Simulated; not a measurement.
# Cu3Cl: one candidate structure

Aim: relax Cu3Cl from this start, Cu3Au (L1_2) type (Pm-3m, No. 221), and see where it ends.

Program: an electronic-structure code. Level of theory: DFT PBE, scalar-relativistic, plane waves, PAW. These are calculated values, not measurements.

**1. Starting point**

The structure is cubic, space group Pm-3m (No. 221). The conventional cell has a = 3.974 Å, b = 3.974 Å, c = 3.974 Å, α = 90.00°, β = 90.00°, γ = 90.00°. Cu (site symmetry 4/mmm) is surrounded by 8 Cu at 2.81 Å and 4 Cl at 2.81 Å. Around Cl (site symmetry m-3m) lie 12 Cu at 2.81 Å.

As a file:

```cif
data_structure
_symmetry_space_group_name_H-M 'P 1'
_symmetry_Int_Tables_number 1
_cell_length_a 3.9744
_cell_length_b 3.9744
_cell_length_c 3.9744
_cell_angle_alpha 90.000
_cell_angle_beta 90.000
_cell_angle_gamma 90.000
_cell_volume 62.78
loop_
_atom_site_label
_atom_site_type_symbol
_atom_site_fract_x
_atom_site_fract_y
_atom_site_fract_z
_atom_site_occupancy
Cu1 Cu 0.00000 0.50000 0.50000 1
Cu2 Cu 0.50000 0.00000 0.50000 1
Cu3 Cu 0.50000 0.50000 0.00000 1
Cl1 Cl 0.00000 0.00000 0.00000 1
```

**2. A first look at the start**

File input.yaml:

```yaml
crystal:
  lattice:
    - [3.9744069901, 0.0, 0.0]
    - [0.0, 3.9744069901, 0.0]
    - [0.0, 0.0, 3.9744069901]
  atoms:
    - { symbol: Cu, position: [0.0, 0.5, 0.5], spin: 1.0 }
    - { symbol: Cu, position: [0.5, 0.0, 0.5], spin: 1.0 }
    - { symbol: Cu, position: [0.5, 0.5, 0.0], spin: 1.0 }
    - { symbol: Cl, position: [0.0, 0.0, 0.0] }
basis:
  ecutwfc: 420
kpoints:
  mp_grid: { grid: [4, 4, 4] }
hamiltonian:
  xc: pbe
scf:
  occupations: { method: gaussian, width: 0.1 }
  lower_state_search: "off"
output:
  forces: true
  stress: true
  eigenvalues: true
  populations: true
magnetization:
  spin_polarized: true
```

Started as:

```console
> dft run input.yaml --threads 1 --pin off --max-ram 2560MiB --backend cpu --events-out ev --progress --plain --runs-dir out
```

Log (excerpt; [...] marks lines left out):

```text
Warning: RAYON_NUM_THREADS=1 ignored (pool sized by the plan → 1); use --threads N
[...]
Pseudopotentials: kind: paw
Pseudopotential: Cu, paw, valence charge 19, recommended cutoff 420 eV (normal), Cu.paw
Pseudopotential: Cl, paw, valence charge 7, recommended cutoff 420 eV (normal), Cl.paw
Functional definition: PBE
[...]
Crystal: 4 atoms, lattice volume = 62.779 Å³
Basis set: ecut = 420 eV, 1237 PW (Γ), exchange–correlation on 54×54×54 points (8 copies of the dense FFT grid, shifted against one another)
Bands: 41, of which v1, the nominal top of the filled ones, is band 32 counted from 1 (31 counted from 0)
Symmetry: 48 space group operations
Space group: Pm-3m (ITA 221), of the structure as read, at distance tolerance 4.0e-5 Å
Magnetic group: BNS 221.92 (UNI 1594), of the structure as read, at distance tolerance 4.0e-5 Å
k-points: 10 of 64
[...]
WARN: the starting moments were not kept: the SCF closed with an absolute magnetisation of 5.0e-6 μB, where they sum to 3 μB in size (3 sites). That is at most 0.1 of that sum. Measured as dr2_m measures the in/out step, that magnetisation stands 3.4e-12 eV from none, at or under the [...]
Free energy (F): -20953.521395 eV
[...]
E sigma→0 (E₀):  -20953.521080 eV
Entropy (-TS):   -0.000630 eV (-0.158 meV/atom)
Fermi energy:    11.160696 eV
[...]
--- Forces (eV/Å), atoms counted from 1 ---
  atom   1  Cu     0.00000000     0.00000000     0.00000000
  atom   2  Cu     0.00000000    -0.00000000     0.00000000
  atom   3  Cu     0.00000000     0.00000000    -0.00000000
  atom   4  Cl    -0.00000000     0.00000000     0.00000000
[...]
--- Stress (GPa, compression-positive) ---
       -6.609804      -0.000000       0.000000
        0.000000      -6.609804       0.000000
        0.000000       0.000000      -6.609804
  P = ⅓ Tr σ = -6.6098 GPa (-66.098 kbar)
--- Band table (eV; the first three rows and the last of 20) ---
[...]
--- Löwdin populations: 4 sites ---
  site symbol       q [e]    m [muB]
     0     Cu     18.7093     0.0000
     1     Cu     18.7093     0.0000
     2     Cu     18.7093     0.0000
     3     Cl      7.4397    -0.0000
  spilling = 0.006757 (of n_electrons = 64.000000)
```

Wall time 6.9 s (1 thread of AMD EPYC 7R43 (Zen 3), shared host); peak memory 0.38 GiB.

Per atom:

```tsv
atom	Löwdin electrons
Cu1	18.71
Cu2	18.71
Cu3	18.71
Cl4	7.44
```

The Löwdin counts miss 0.43 of the 64 electrons, which the atomic orbitals do not span, so they are no charges.

The probe gives pressure -6.6 GPa, largest force 0.00 eV/Å, gap on this mesh 0.36 eV. Stress or forces are large, so a loose relaxation on a coarse mesh comes first.

[end of part 1 of 4]
